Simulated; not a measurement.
# NaPdC: a trial structure relaxed, part 2 of 2

The task: take a trial cell of NaPdC to zero force and stress.

DFT PBE, scalar-relativistic, plane waves, PAW. The steps go on from the part before.

**4. Relaxation on the finer mesh**

The end of the coarse run is made exact in the group found at a tolerance of 0.06 Å and reduced to its primitive cell.

Input file input.yaml:

```yaml
crystal:
  lattice:
    - [3.0000717023, 0.0, 0.0]
    - [0.0, 3.0000717023, 0.0]
    - [0.0, 0.0, 5.487019275]
  atoms:
    - { symbol: Na, position: [0.0, 0.0, 0.5] }
    - { symbol: Pd, position: [0.0, 0.0, 0.0] }
    - { symbol: C, position: [0.5, 0.5, 0.0] }
basis:
  ecutwfc: 420
kpoints:
  mp_grid: { grid: [16, 16, 8] }
hamiltonian:
  xc: pbe
scf:
  occupations: { method: gaussian, width: 0.1 }
output:
  forces: true
  stress: true
  eigenvalues: true
relax:
  adjacent_minimum: "off"
  f_tol: 0.01
  max_steps: 80
  cell: { stress_tol: 0.05 }
```

On the command line:

```sh
> dft run input.yaml --threads 1 --pin off --max-ram 2048MiB --backend cpu --events-out ev --progress --plain --runs-dir out
```

Output, cut to the lines that bear on the results:

```text
Warning: RAYON_NUM_THREADS=1 ignored (pool sized by the plan → 1); use --threads N
[...]
Pseudopotentials: kind: paw
Pseudopotential: Na, paw, valence charge 9, recommended cutoff 420 eV (normal), Na.paw
Pseudopotential: Pd, paw, valence charge 18, recommended cutoff 420 eV (normal), Pd.paw
Pseudopotential: C, paw, valence charge 4, recommended cutoff 420 eV (normal), C.paw
Functional definition: PBE
[...]
Crystal: 3 atoms, lattice volume = 49.386 Å³
Basis set: ecut = 420 eV, 955 PW (Γ), exchange–correlation on 48×48×80 points (8 copies of the dense FFT grid, shifted against one another)
Bands: 20, of which v1, the nominal top of the filled ones, is band 16 counted from 1 (15 counted from 0)
Symmetry: 16 space group operations
Space group: P4/mmm (ITA 123), of the structure as read, at distance tolerance 3.7e-5 Å
k-points: 225 of 2048
[...]
        0.000000       0.000662       0.000000
        0.000000       0.000000       0.002639
  P = ⅓ Tr σ = 0.0013 GPa (0.013 kbar)
--- Band table (eV; the first three rows and the last of 225) ---
  k-point 0: bands = ["-75.9876", "-44.0000", "-41.7457", "-41.7457", "-41.5430", "-15.8873", "-15.8873", "-15.8638", "-2.8998", "4.4694", "5.0682", "6.1211", "6.2831", "6.5636", "6.5636", "9.3361", "9.3361", "9.5115", "15.0772", "16.9227"]
[...]
--- Relaxed structure (3 steps of the walk, 3 accepted, 1 SCFs on fresh bases) ---
  F+E_penalty+E_count = -8707.53597221 eV   max|allowed force component| = 5.472e-29 eV/Å   (the final SCF, on the basis selected at the relaxed cell)
  cell:  # Å, volume = 49.5314 Å³
    - [3.00308515011715, 1.9685610213084064e-35, 0.0]
    - [1.9685610213084064e-35, 3.00308515011715, 0.0]
    - [0.0, 0.0, 5.492186013271217]
  atoms:
    - { symbol: Na, position: [1.2019795507247212e-35, -1.3369296073134768e-36, 0.5] }
    - { symbol: Pd, position: [3.4106806462702776e-35, -5.349677539681036e-36, 0.0] }
    - { symbol: C, position: [0.49999999999999994, 0.49999999999999994, 0.0] }
```

Wall time 21 s (1 thread of Intel Xeon 6975P-C (Granite Rapids), shared host); peak memory 0.54 GiB.

Step by step:

```
step  energy from step 1 (eV/cell)  largest force component (eV/Å)  pressure (GPa)  volume (Å³)
   1                        0.0000                          0.0000            0.28        49.39
   2                        0.0000                          0.0000            0.05        49.51
   3                        0.0000                          0.0000            0.00        49.53
   4                       -0.0001                          0.0000            0.00        49.53
```

Step 1 is the start. Step 4 repeats the geometry before it on a plane-wave basis chosen anew for that cell, so its energy need not be comparable with the rows above.

|  | before | after | change |
| --- | --- | --- | --- |
| a (Å) | 3.000 | 3.003 | +0.1 % |
| b (Å) | 3.000 | 3.003 | +0.1 % |
| c (Å) | 5.487 | 5.492 | +0.1 % |
| volume (Å³/atom) | 16.46 | 16.51 | +0.3 % |
| shortest distance (Å) | 2.121 | 2.124 | +0.1 % |
| space group (0.01 Å) | P4/mmm | P4/mmm | same |

Forces and stress were held to the start's 16 operations: a distortion of lower symmetry was not tested.

**5. Variant: hubbard.sites [{species: Pd, l: d, u_eff: 4.0}], hubbard.double_counting fll**

Input file input.yaml:

```yaml
crystal:
  lattice:
    - [3.0030851501, 0.0, 0.0]
    - [0.0, 3.0030851501, 0.0]
    - [0.0, 0.0, 5.4921860133]
  atoms:
    - { symbol: Na, position: [0.0, 0.0, 0.5] }
    - { symbol: Pd, position: [0.0, 0.0, 0.0] }
    - { symbol: C, position: [0.5, 0.5, 0.0] }
basis:
  ecutwfc: 420
kpoints:
  mp_grid: { grid: [16, 16, 8] }
hamiltonian:
  xc: pbe
  hubbard: { sites: [{ species: Pd, l: d, u_eff: 4.0 }], double_counting: fll }
scf:
  occupations: { method: gaussian, width: 0.1 }
output:
  forces: true
  eigenvalues: true
  stress: true
```

On the command line:

```sh
> dft run input.yaml --threads 1 --pin off --max-ram 2048MiB --backend cpu --events-out ev --progress --plain --runs-dir out
```

Output, cut to the lines that bear on the results:

```text
Warning: RAYON_NUM_THREADS=1 ignored (pool sized by the plan → 1); use --threads N
Na: projections on atomic orbitals take those of the free atom [He] 2s2 2p6 3s1, of charge +0.00 (hamiltonian.pseudopotentials.projection_atoms); the dataset's partial waves leave at most 1.8e-8 of an orbital's norm unspanned inside its sphere
Pd: projections on atomic orbitals take those of the free atom [Ar 3d10] 4s2 4p6 4d10, of charge +0.00 (hamiltonian.pseudopotentials.projection_atoms); the dataset's partial waves leave at most 1.0e-5 of an orbital's norm unspanned inside its sphere
C: projections on atomic orbitals take those of the free atom [He] 2s2 2p2, of charge +0.00 (hamiltonian.pseudopotentials.projection_atoms); the dataset's partial waves leave at most 3.7e-9 of an orbital's norm unspanned inside its sphere
[...]
[... 1 set-up line as earlier in the session ...]
[...]
SCF converged after 12 iterations
Free energy (F): -8705.992039 eV
[...]
E sigma→0 (E₀):  -8705.987626 eV
Entropy (-TS):   -0.008826 eV (-2.942 meV/atom)
Fermi energy:    9.132141 eV
[...]
--- Forces (eV/Å), atoms counted from 1 ---
  atom   1  Na     0.00000000     0.00000000     0.00000000
  atom   2  Pd    -0.00000000     0.00000000     0.00000000
  atom   3  C      0.00000000     0.00000000     0.00000000
[...]
--- Stress (GPa, compression-positive) ---
        2.530738       0.000000       0.000000
        0.000000       2.530738       0.000000
        0.000000       0.000000      -1.611596
  P = ⅓ Tr σ = 1.1500 GPa (11.500 kbar)
--- Band table (eV; the first three rows and the last of 225) ---
  k-point 0: bands = ["-75.3281", "-44.1453", "-41.1267", "-41.1267", "-40.8813", "-16.0334", "-16.0334", "-15.9955", "-3.1454", "2.9704", "4.2250", "5.2596", "5.2596", "6.0095", "6.0861", "9.2823", "9.2937", "9.2937", "15.0082", "16.9386"]
[...]
Occupation matrices written to <dir>
```

Run time: 9.3 s. Hardware: 1 thread of Intel Xeon 6975P-C (Granite Rapids), shared host; peak memory 0.62 GiB.

| run | ending | energy change | pressure (GPa) | gap (eV) | force (eV/Å) | cycles | time |
| --- | --- | --- | --- | --- | --- | --- | --- |
| step 4 | converged | 0 | 0.0 | 0.00 | 0.00 | - | 21 s |
| variant | converged | +514.6 meV/atom (U changed: no physical gain or loss) | 1.1 | 0.00 | 0.00 | 12 | 9.3 s |

Changing the Hubbard U moves the energy by +514.6 meV/atom, and the pressure goes from 0.0 to 1.1 GPa. The U term adds an energy of its own, so the shift says nothing about which run is better.

**6. Results**

The summary covers parts 1 to 2. Changes of volume or cell count from the first structure of part 1.

```
                              quantity                                                                      value
symmetry at the end (tolerance 0.05 Å)                                               space group P4/mmm (No. 123)
                     conventional cell  a = 3.003 Å, b = 3.003 Å, c = 5.492 Å, α = 90.00°, β = 90.00°, γ = 90.00°
                                volume                                                              16.51 Å³/atom
              energy over the elements                                                              +0.89 eV/atom
                       gap on the mesh                                                               none (metal)
```

The space group P4/mmm (No. 123) is kept, and the volume per atom shrinks by 16.9 % from the first guess. The formation energy is positive, so the separate elements lie lower. No finished test with a distortion of lower symmetry is shown, so the end may be a saddle point.
